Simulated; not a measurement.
**Pa: energy over volume and cell shape**

A grid of calculations on Pa (I4/mmm, No. 139; 1 atom in the cell), to see where the energy is lowest and how it rises around there.

Program: an electronic-structure code. Level of theory: DFT PBE, scalar-relativistic, plane waves, PAW. These are calculated values, not measurements.

18 further runs of the same task are left out: 1 for a known fault of the program, 17 set aside as unsound or not needed.

## 1. The structure to begin with

Symmetry: I4/mmm, No. 139, tetragonal system. The conventional cell has a = 4.034 Å, b = 4.034 Å, c = 3.322 Å, α = 90.00°, β = 90.00°, γ = 90.00°. Around Pa (site symmetry 4/mmm) lie 10 Pa at 3.30 to 3.32 Å.

Coordinates:

```
CELL_PARAMETERS angstrom
-2.01709 2.01709 1.66107
2.01709 -2.01709 1.66107
2.01709 2.01709 -1.66107
ATOMIC_POSITIONS crystal
Pa 0.00000 0.00000 0.00000
```

## 2. Quick check of gap, pressure and forces

Contents of input.yaml:

```yaml
crystal:
  lattice:
    - [-2.0170889629, 2.0170889629, 1.661071735]
    - [2.0170889629, -2.0170889629, 1.661071735]
    - [2.0170889629, 2.0170889629, -1.661071735]
  atoms:
    - { symbol: Pa, position: [0.0, 0.0, 0.0] }
basis:
  ecutwfc: 420
kpoints:
  mp_grid: { grid: [8, 8, 8] }
hamiltonian:
  xc: pbe
scf:
  occupations: { method: gaussian, width: 0.1 }
output:
  forces: true
  stress: true
  eigenvalues: true
```

The run is started by

```
$ dft run input.yaml --threads 2 --pin off --max-ram 5120MiB --backend cpu --events-out ev --progress --plain --runs-dir out
```

Standard output, cut to the lines that bear on the results:

```text
Warning: RAYON_NUM_THREADS=2 ignored (pool sized by the plan → 2); use --threads N
band count auto-derived: 16 (N_el = 13.0; filled up to band 7; 11 by the electrons, moments and atoms)
[...]
Pseudopotentials: kind: paw
Pseudopotential: Pa, paw, valence charge 13, recommended cutoff 420 eV (normal), Pa.paw
Functional definition: PBE
[...]
Crystal: 1 atoms, lattice volume = 27.033 Å³
Basis set: ecut = 420 eV, 529 PW (Γ), exchange–correlation on 48×48×48 points (8 copies of the dense FFT grid, shifted against one another)
Bands: 16, of which v1, the nominal top of the filled ones, is band 7 counted from 1 (6 counted from 0)
Symmetry: 16 space group operations
[...]
SCF converged after 6 iterations
Free energy (F): -13647.716904 eV
[...]
E sigma→0 (E₀):  -13647.705150 eV
Entropy (-TS):   -0.023507 eV (-23.507 meV/atom)
Fermi energy:    18.422554 eV
[...]
--- Forces (eV/Å), atoms counted from 1 ---
  atom   1  Pa    -0.00000000     0.00000000     0.00000000
[...]
--- Stress (GPa, compression-positive) ---
       -6.881345       0.000000      -0.000000
        0.000000      -6.881345      -0.000000
        0.000000      -0.000000      -6.580898
  P = ⅓ Tr σ = -6.7812 GPa (-67.812 kbar)
--- Band table (eV; the first three rows and the last of 59) ---
  k-point 0: bands = ["-23.4970", "1.4873", "1.4873", "1.8973", "13.7103", "18.1712", "18.1712", "18.3560", "18.9862", "20.0458", "20.0458", "20.8916", "20.9344", "21.0790", "21.4233", "21.4233"]
[...]
```

It took 3.3 s on 2 threads of Intel Xeon Platinum 8488C (Sapphire Rapids), shared host; peak memory 0.35 GiB.

From the probe: pressure -6.8 GPa, largest force 0.00 eV/Å, gap on this mesh none (metal). The gap decides the next run's mesh: 16×16×16 points.

## 3. The relaxation

Edit input.yaml of step 2 so:

```diff
@@ -10,3 +10,3 @@
 kpoints:
-  mp_grid: { grid: [8, 8, 8] }
+  mp_grid: { grid: [16, 16, 16] }
 hamiltonian:
@@ -19 +19,6 @@
   eigenvalues: true
+relax:
+  adjacent_minimum: "off"
+  f_tol: 0.005
+  max_steps: 80
+  cell: { stress_tol: 0.05 }
```

The run is started by

```
$ dft run input.yaml --threads 2 --pin off --max-ram 5120MiB --backend cpu --events-out ev --progress --plain --runs-dir out
```

Standard output:

```text
Warning: RAYON_NUM_THREADS=2 ignored (pool sized by the plan → 2); use --threads N
band count auto-derived: 16 (N_el = 13.0; filled up to band 7; 11 by the electrons, moments and atoms)
Engine: dft, x86_64-unknown-linux-gnu
Pseudopotentials: kind: paw
Pseudopotential: Pa, paw, valence charge 13, recommended cutoff 420 eV (normal), Pa.paw
Functional definition: PBE
  parameter kappa = 0.804
  parameter beta = 0.06672455060314922
  exchange = pbe_x(kappa = kappa, mu = beta*pi^2/3)
  correlation = pbe_c(beta = beta)
Crystal: 1 atoms, lattice volume = 27.033 Å³
Basis set: ecut = 420 eV, 529 PW (Γ), exchange–correlation on 48×48×48 points (8 copies of the dense FFT grid, shifted against one another)
Bands: 16, of which v1, the nominal top of the filled ones, is band 7 counted from 1 (6 counted from 0)
Symmetry: 16 space group operations
Space group: I4/mmm (ITA 139), of the structure as read, at distance tolerance 3.0e-5 Å
k-points: 349 of 4096
Non-local potential: Pa, projectors of the file, l = 0: 3, l = 1: 2, l = 2: 2, l = 3: 3
PAW form: soft (Blöchl's): semilocal exchange-correlation on the pseudo side does not see the compensation charge
PAW one-centre angular grid: Pa, 590 points (default); XC on 64 Gauss nodes
Initial density: superposition of atomic densities (neutral atoms: chi_scale 0, normalization atom), corrected by the library's trained network
Initial wavefunctions: pseudopotential atomic-orbital guess
Functional: x = pbe(κ = 0.804, μ = 0.2195149727645171), c = pbe(β = 0.06672455060314922)
SCF iter   1: F=—  HF=-13647.751216 eV  |F-HF|=—  |Δ(HF+E_count)|=         —  Δρ=1.03e-2  dr2=6.49e-3  ethr=1.77e-3  ⟨swp⟩=5.7  Hψ=31226  notcnv=0
preconditioner: auto → none  [metal: Δε(μ)=0.002 eV  Ē_g=13.121 eV  σ=0.100 eV  W_gap=0.01  n_scr=4 (ndim 8)  ℏωp=23.7 eV  f_vac=0.000  D(μ)=2.82/eV (n_scr^D=34)  sad-step TF]
SCF iter   2: F=—  HF=-13647.756351 eV  |F-HF|=—  |Δ(HF+E_count)|=   5.14e-3  Δρ=6.03e-3  dr2=2.36e-3  ethr=4.99e-5  ⟨swp⟩=1.1  Hψ=8444  notcnv=0
SCF iter   3: F=—  HF=-13647.758860 eV  |F-HF|=—  |Δ(HF+E_count)|=   2.51e-3  Δρ=3.74e-4  dr2=1.63e-5  ethr=1.81e-5  ⟨swp⟩=2.0  Hψ=6928  notcnv=0
SCF iter   4: F=—  HF=-13647.758871 eV  |F-HF|=—  |Δ(HF+E_count)|=   1.02e-5  Δρ=8.07e-5  dr2=1.10e-6  ethr=1.25e-7  ⟨swp⟩=2.6  Hψ=7272  notcnv=0
SCF iter   5: F=—  HF=-13647.758871 eV  |F-HF|=—  |Δ(HF+E_count)|=   4.09e-7  Δρ=3.82e-5  dr2=4.00e-7  ethr=8.47e-9  ⟨swp⟩=2.8  Hψ=7437  notcnv=0
SCF iter   6: F=-13647.758871 eV  HF=-13647.758871 eV  |F-HF|=1.07e-9  |Δ(HF+E_count)|=   1.62e-7  Δρ=2.82e-6  dr2=2.13e-9  ethr=7.69e-10  ⟨swp⟩=6.5  Hψ=22473  notcnv=0
SCF 1 converged in 6 iterations: F = -13647.758871 eV  dr2 = 2.13e-9
relax step   1: F+E_penalty+E_count = -13647.75887093 eV  Δ(F+E_penalty+E_count) = +0.000e0 eV  max|allowed force component| = 0.000e0 eV/Å  Δτ_max = 0.0000 Å  P = -7.198 GPa  Ω = 27.033 Å³  (6 SCF iters, dr2 threshold 1.00e-7 eV, accepted)
Crystal: 1 atoms, lattice volume = 23.929 Å³
Basis set: ecut = 420 eV, 465 PW (Γ), exchange–correlation on 48×48×48 points (8 copies of the dense FFT grid, shifted against one another)
Initial density: handed on by an earlier stage of this run
Initial wavefunctions: those handed on with the density
iter 1 solved again at ethr=4.35e-4 eV; its pass at ethr=3.10e-3 eV (dr2=5.65e-2 eV) is discarded
SCF iter   1: F=—  HF=-13647.825523 eV  |F-HF|=—  |Δ(HF+E_count)|=         —  Δρ=1.41e-2  dr2=5.65e-2  ethr=4.35e-4  ⟨swp⟩=1.0  Hψ=37217  notcnv=0
preconditioner: auto → none  [metal: Δε(μ)=0.006 eV  Ē_g=13.702 eV  σ=0.100 eV  W_gap=0.04  n_scr=4 (ndim 8)  ℏωp=25.2 eV  f_vac=0.000  D(μ)=2.11/eV (n_scr^D=18)]
SCF iter   2: F=—  HF=-13647.813251 eV  |F-HF|=—  |Δ(HF+E_count)|=   1.23e-2  Δρ=6.30e-3  dr2=1.16e-2  ethr=4.34e-4  ⟨swp⟩=2.0  Hψ=8754  notcnv=0
SCF iter   3: F=—  HF=-13647.810224 eV  |F-HF|=—  |Δ(HF+E_count)|=   3.03e-3  Δρ=2.84e-4  dr2=9.41e-6  ethr=8.91e-5  ⟨swp⟩=2.7  Hψ=10395  notcnv=0
SCF iter   4: F=—  HF=-13647.810223 eV  |F-HF|=—  |Δ(HF+E_count)|=   5.96e-7  Δρ=8.39e-5  dr2=1.30e-6  ethr=7.24e-8  ⟨swp⟩=2.5  Hψ=7729  notcnv=0
iter 5 did not close the SCF: its close was put off for the readings that it lacked (scf_convergence_deferred on its scf_iter line)
SCF iter   5: F=-13647.810223 eV  HF=-13647.810223 eV  |F-HF|=3.43e-8  |Δ(HF+E_count)|=   2.31e-7  Δρ=2.05e-5  dr2=7.82e-8  ethr=1.00e-8  ⟨swp⟩=2.4  Hψ=7629  notcnv=0
SCF iter   6: F=-13647.810223 eV  HF=-13647.810223 eV  |F-HF|=3.47e-10  |Δ(HF+E_count)|=   5.55e-9  Δρ=2.89e-6  dr2=5.61e-10  ethr=6.01e-10  ⟨swp⟩=2.2  Hψ=17355  notcnv=0
the search or the solves at the SCF's close seem to have found levels that the self-consistency loop had missed (the run counts 2). By its estimate they hold under 1e-12 electrons; where the run keeps them, the occupations were computed again with them
SCF 2 converged in 6 iterations: F = -13647.810223 eV  dr2 = 5.61e-10
relax step   2: F+E_penalty+E_count = -13647.81022297 eV  Δ(F+E_penalty+E_count) = -5.135e-2 eV  max|allowed force component| = 0.000e0 eV/Å  Δτ_max = 0.0000 Å  P = +3.312 GPa  Ω = 23.929 Å³  energy of the carried Pulay correction = +7.364e-4 eV  (6 SCF iters, dr2 threshold 1.00e-7 eV, accepted)
Crystal: 1 atoms, lattice volume = 24.828 Å³
Basis set: ecut = 420 eV, 513 PW (Γ), exchange–correlation on 48×48×48 points (8 copies of the dense FFT grid, shifted against one another)
iter 1 solved again at ethr=4.35e-5 eV; its pass at ethr=3.10e-3 eV (dr2=5.65e-3 eV) is discarded
SCF iter   1: F=—  HF=-13647.819173 eV  |F-HF|=—  |Δ(HF+E_count)|=         —  Δρ=4.46e-3  dr2=6.16e-3  ethr=4.35e-5  ⟨swp⟩=1.1  Hψ=37306  notcnv=0
preconditioner: auto → none  [metal: Δε(μ)=0.006 eV  Ē_g=13.440 eV  σ=0.100 eV  W_gap=0.03  n_scr=4 (ndim 8)  ℏωp=24.7 eV  f_vac=0.000  D(μ)=2.53/eV (n_scr^D=34)]
SCF iter   2: F=—  HF=-13647.817958 eV  |F-HF|=—  |Δ(HF+E_count)|=   1.22e-3  Δρ=2.05e-3  dr2=1.34e-3  ethr=4.35e-5  ⟨swp⟩=1.0  Hψ=5584  notcnv=0
SCF iter   3: F=—  HF=-13647.817621 eV  |F-HF|=—  |Δ(HF+E_count)|=   3.37e-4  Δρ=9.56e-5  dr2=1.97e-6  ethr=1.03e-5  ⟨swp⟩=2.1  Hψ=6953  notcnv=0
SCF iter   4: F=—  HF=-13647.817621 eV  |F-HF|=—  |Δ(HF+E_count)|=   7.37e-8  Δρ=3.04e-5  dr2=1.65e-7  ethr=1.52e-8  ⟨swp⟩=2.1  Hψ=7856  notcnv=0
iter 5 did not close the SCF: its close was put off for the readings that it lacked (scf_convergence_deferred on its scf_iter line)
SCF iter   5: F=-13647.817621 eV  HF=-13647.817621 eV  |F-HF|=3.17e-9  |Δ(HF+E_count)|=   4.72e-8  Δρ=7.80e-6  dr2=4.68e-9  ethr=1.27e-9  ⟨swp⟩=2.1  Hψ=7466  notcnv=0
SCF iter   6: F=-13647.817621 eV  HF=-13647.817621 eV  |F-HF|=3.46e-11  |Δ(HF+E_count)|=   4.33e-9  Δρ=1.06e-6  dr2=1.63e-10  ethr=3.60e-11  ⟨swp⟩=1.3  Hψ=15259  notcnv=0
SCF 3 converged in 6 iterations: F = -13647.817621 eV  dr2 = 1.63e-10
relax step   3: F+E_penalty+E_count = -13647.81762121 eV  Δ(F+E_penalty+E_count) = -7.398e-3 eV  max|allowed force component| = 0.000e0 eV/Å  Δτ_max = 0.0000 Å  P = -0.475 GPa  Ω = 24.828 Å³  energy of the carried Pulay correction = +5.152e-4 eV  (6 SCF iters, dr2 threshold 1.00e-7 eV, accepted)
Crystal: 1 atoms, lattice volume = 24.713 Å³
iter 1 solved again at ethr=7.41e-7 eV; its pass at ethr=3.10e-3 eV (dr2=9.63e-5 eV) is discarded
SCF iter   1: F=—  HF=-13647.817866 eV  |F-HF|=—  |Δ(HF+E_count)|=         —  Δρ=5.75e-4  dr2=9.85e-5  ethr=7.41e-7  ⟨swp⟩=2.2  Hψ=34563  notcnv=0
preconditioner: auto → none  [metal: Δε(μ)=0.010 eV  Ē_g=13.483 eV  σ=0.100 eV  W_gap=0.05  n_scr=4 (ndim 8)  ℏωp=24.8 eV  f_vac=0.000  D(μ)=2.42/eV (n_scr^D=34)]
SCF iter   2: F=—  HF=-13647.817846 eV  |F-HF|=—  |Δ(HF+E_count)|=   2.03e-5  Δρ=2.63e-4  dr2=2.11e-5  ethr=7.41e-7  ⟨swp⟩=1.0  Hψ=5584  notcnv=0
iter 3 did not close the SCF: its close was put off for the readings that it lacked (scf_convergence_deferred on its scf_iter line)
SCF iter   3: F=-13647.817841 eV  HF=-13647.817841 eV  |F-HF|=4.13e-8  |Δ(HF+E_count)|=   5.08e-6  Δρ=1.94e-5  dr2=5.93e-8  ethr=1.62e-7  ⟨swp⟩=2.2  Hψ=7052  notcnv=0
iter 4 did not close the SCF: its close was put off for the readings that it lacked (scf_convergence_deferred on its scf_iter line)
SCF iter   4: F=-13647.817841 eV  HF=-13647.817841 eV  |F-HF|=3.47e-10  |Δ(HF+E_count)|=   8.18e-9  Δρ=5.55e-6  dr2=4.01e-9  ethr=4.56e-10  ⟨swp⟩=2.4  Hψ=7843  notcnv=0
iter 5 did not close the SCF: its close was put off for the readings that it lacked (scf_convergence_deferred on its scf_iter line)
SCF iter   5: F=-13647.817841 eV  HF=-13647.817841 eV  |F-HF|=1.07e-10  |Δ(HF+E_count)|=  6.13e-10  Δρ=1.55e-6  dr2=3.77e-10  ethr=3.09e-11  ⟨swp⟩=2.0  Hψ=7110  notcnv=0
SCF iter   6: F=-13647.817841 eV  HF=-13647.817841 eV  |F-HF|=3.64e-12  |Δ(HF+E_count)|=  3.27e-11  Δρ=1.59e-7  dr2=3.36e-12  ethr=2.90e-12  ⟨swp⟩=1.0  Hψ=14630  notcnv=0
SCF 4 converged in 6 iterations: F = -13647.817841 eV  dr2 = 3.36e-12
relax step   4: F+E_penalty+E_count = -13647.81784107 eV  Δ(F+E_penalty+E_count) = -2.199e-4 eV  max|allowed force component| = 0.000e0 eV/Å  Δτ_max = 0.0000 Å  P = -0.025 GPa  Ω = 24.713 Å³  energy of the carried Pulay correction = +5.435e-4 eV  (6 SCF iters, dr2 threshold 1.00e-7 eV, accepted)
Initial wavefunctions: pseudopotential atomic-orbital guess (no wavefunctions were taken with the density)
iter 1 solved again at ethr=2.11e-8 eV; its pass at ethr=3.10e-3 eV (dr2=2.74e-6 eV) is discarded
SCF iter   1: F=—  HF=-13647.817198 eV  |F-HF|=—  |Δ(HF+E_count)|=         —  Δρ=8.49e-5  dr2=1.97e-7  ethr=2.11e-8  ⟨swp⟩=3.3  Hψ=45188  notcnv=0
preconditioner: auto → none  [metal: Δε(μ)=0.003 eV  Ē_g=13.486 eV  σ=0.100 eV  W_gap=0.02  n_scr=4 (ndim 8)  ℏωp=24.8 eV  f_vac=0.000  D(μ)=2.42/eV (n_scr^D=34)]
SCF iter   2: F=—  HF=-13647.817198 eV  |F-HF|=—  |Δ(HF+E_count)|=   6.24e-7  Δρ=4.27e-5  dr2=4.56e-8  ethr=1.51e-9  ⟨swp⟩=2.8  Hψ=7940  notcnv=0
SCF iter   3: F=—  HF=-13647.817199 eV  |F-HF|=—  |Δ(HF+E_count)|=   3.02e-7  Δρ=1.84e-6  dr2=4.12e-10  ethr=3.51e-10  ⟨swp⟩=2.0  Hψ=7897  notcnv=0
SCF iter   4: F=—  HF=-13647.817199 eV  |F-HF|=—  |Δ(HF+E_count)|=  1.96e-10  Δρ=6.22e-7  dr2=7.75e-11  ethr=3.17e-12  ⟨swp⟩=2.8  Hψ=8177  notcnv=0
iter 5 did not close the SCF: its close was put off for the readings that it lacked (scf_convergence_deferred on its scf_iter line)
SCF iter   5: F=-13647.817199 eV  HF=-13647.817199 eV  |F-HF|=1.82e-12  |Δ(HF+E_count)|=  2.00e-11  Δρ=1.59e-7  dr2=3.70e-12  ethr=1.00e-12  ⟨swp⟩=1.0  Hψ=5620  notcnv=0
SCF iter   6: F=-13647.817199 eV  HF=-13647.817199 eV  |F-HF|=3.64e-12  |Δ(HF+E_count)|=  3.64e-12  Δρ=1.96e-8  dr2=6.75e-14  ethr=1.00e-12  ⟨swp⟩=4.0  Hψ=18648  notcnv=0
SCF 5 converged in 6 iterations: F = -13647.817199 eV  dr2 = 6.75e-14
relax step   5: F+E_penalty+E_count = -13647.81719876 eV  Δ(F+E_penalty+E_count) = +6.423e-4 eV  max|allowed force component| = 0.000e0 eV/Å  Δτ_max = 0.0000 Å  P = -0.014 GPa  Ω = 24.713 Å³  stress off target by 1.70e-2 GPa  SCF on the basis re-selected at this cell (its energy is not comparable with the rows above)  (6 SCF iters)
basis re-selected at this cell: Δ(F+E_penalty+E_count) = +6.423e-4 eV, ΔP = +0.011 GPa vs the last step (what re-selecting the basis moved, of the pressure what is left beyond the Pulay correction that the steps carried, after the strain that the cell walked since its last selection, with what the two solves' SCF thresholds leave and, on support functions, any second-order correction that the steps lacked; it is no measure of the basis error at this ecutwfc). This SCF's stress stands 1.70e-2 GPa from its target on what of the cell is left free (relax.cell.stress_tol is 5.00e-2 GPa) and its largest allowed force component is 0.00e0 eV/Å (relax.f_tol is 5.00e-3 eV/Å): within both
SCF converged after 6 iterations
Free energy (F): -13647.817199 eV
Harris-Foulkes:  -13647.817199 eV  (|F-HF|=3.64e-12)
Internal energy: -13647.805076 eV  (E = F + TS)
E sigma→0 (E₀):  -13647.811138 eV
Entropy (-TS):   -0.012122 eV (-12.122 meV/atom)
Fermi energy:    20.275899 eV
--- Per-component energies (eV) ---
  E_band       = 64.885471
  E_kinetic    = 251.954880
  E_local      = -281.170728  (includes V_loc(G=0)·N_el)
  E_nonlocal   = 190.139714
  E_hartree    = 92.544383
  E_xc         = -236.614975
  E_vxc        = -180.557327  (∫ρ·V_xc dr)
  E_paw        = -12460.302760  (= ΣΔE_a)
  E_vpaw       = -100.569834  (= ΣTr[D̂ρ^β])
  E_aug_tail   = 0.000003  (compensation charges beyond the density's cutoff)
  E_ewald      = -1204.355594
  E_smearing   = -0.012122  (= −TS)
  E_closure    = 0.000000  (closes the sum)
  Σ components = -13647.817199   (vs F -13647.817199, Δ=0.00e0)
--- Forces (eV/Å), atoms counted from 1 ---
  atom   1  Pa    -0.00000000     0.00000000    -0.00000000
  max |Σ_I F_I| component: 1.97e-31 eV/Å
--- Stress (GPa, compression-positive) ---
       -0.017007      -0.000000       0.000000
       -0.000000      -0.017007       0.000000
        0.000000       0.000000      -0.008025
  P = ⅓ Tr σ = -0.0140 GPa (-0.140 kbar)
--- Band table (eV; the first three rows and the last of 349) ---
  k-point 0: bands = ["-21.6252", "3.7338", "3.7338", "4.2764", "15.6821", "19.8902", "19.8902", "20.0140", "20.9301", "22.1251", "22.1251", "22.8706", "23.1444", "23.1740", "23.6651", "23.6651"]
  k-point 1: bands = ["-21.6100", "3.5370", "3.7436", "4.2431", "15.9124", "19.7042", "19.8836", "20.2611", "20.9451", "22.1151", "22.1210", "22.7655", "22.9065", "23.1546", "23.6165", "24.2373"]
  k-point 2: bands = ["-21.5664", "3.0151", "3.7717", "4.1494", "16.4773", "19.5863", "19.8652", "20.5882", "20.9901", "22.1159", "22.1471", "22.3345", "22.9841", "23.1531", "23.4787", "25.1806"]
  k-point 348: bands = ["-20.8422", "0.8626", "0.8626", "2.6055", "16.2069", "16.9599", "20.8201", "21.4051", "21.4051", "21.7383", "22.5206", "22.5206", "22.7047", "30.4570", "30.4570", "31.3839"]
--- Relaxed structure (4 steps of the walk, 4 accepted, 1 SCFs on fresh bases) ---
  F+E_penalty+E_count = -13647.81719876 eV   max|allowed force component| = 0.000e0 eV/Å   (the final SCF, on the basis selected at the relaxed cell)
  cell:  # Å, volume = 24.7127 Å³
    - [-1.967323978371325, 1.967323978371325, 1.5962774541736078]
    - [1.967323978371325, -1.967323978371325, 1.5962774541736078]
    - [1.967323978371325, 1.967323978371325, -1.5962774541736078]
  atoms:
    - { symbol: Pa, position: [0.0, 0.0, 0.0] }
```

Wall time 33 s (2 threads of Intel Xeon Platinum 8488C (Sapphire Rapids), shared host); peak memory 0.5 GiB.

Step by step:

| step | E - E(step 1) (eV/cell) | largest force component (eV/Å) | pressure (GPa) | volume (Å³) |
| --- | --- | --- | --- | --- |
| 1 | 0.0000 | 0.0000 | -7.20 | 27.03 |
| 2 | -0.0514 | 0.0000 | 3.31 | 23.93 |
| 3 | -0.0588 | 0.0000 | -0.47 | 24.83 |
| 4 | -0.0590 | 0.0000 | -0.02 | 24.71 |
| 5 | -0.0583 | 0.0000 | -0.01 | 24.71 |

Step 1 is the start. Step 5 repeats the geometry before it on a plane-wave basis chosen anew for that cell, so its energy need not be comparable with the rows above.

Lengths and angles in the start's conventional setting:

|  | before | after | change |
| --- | --- | --- | --- |
| a (Å) | 4.034 | 3.935 | -2.5 % |
| b (Å) | 4.034 | 3.935 | -2.5 % |
| c (Å) | 3.322 | 3.193 | -3.9 % |
| volume (Å³/atom) | 27.03 | 24.71 | -8.6 % |
| shortest distance (Å) | 3.301 | 3.193 | -3.3 % |
| space group (0.01 Å) | I4/mmm | I4/mmm | same |

Forces and stress were held to the start's 16 operations: a distortion of lower symmetry was not tested.

(Part 1 of 3 ends here.)
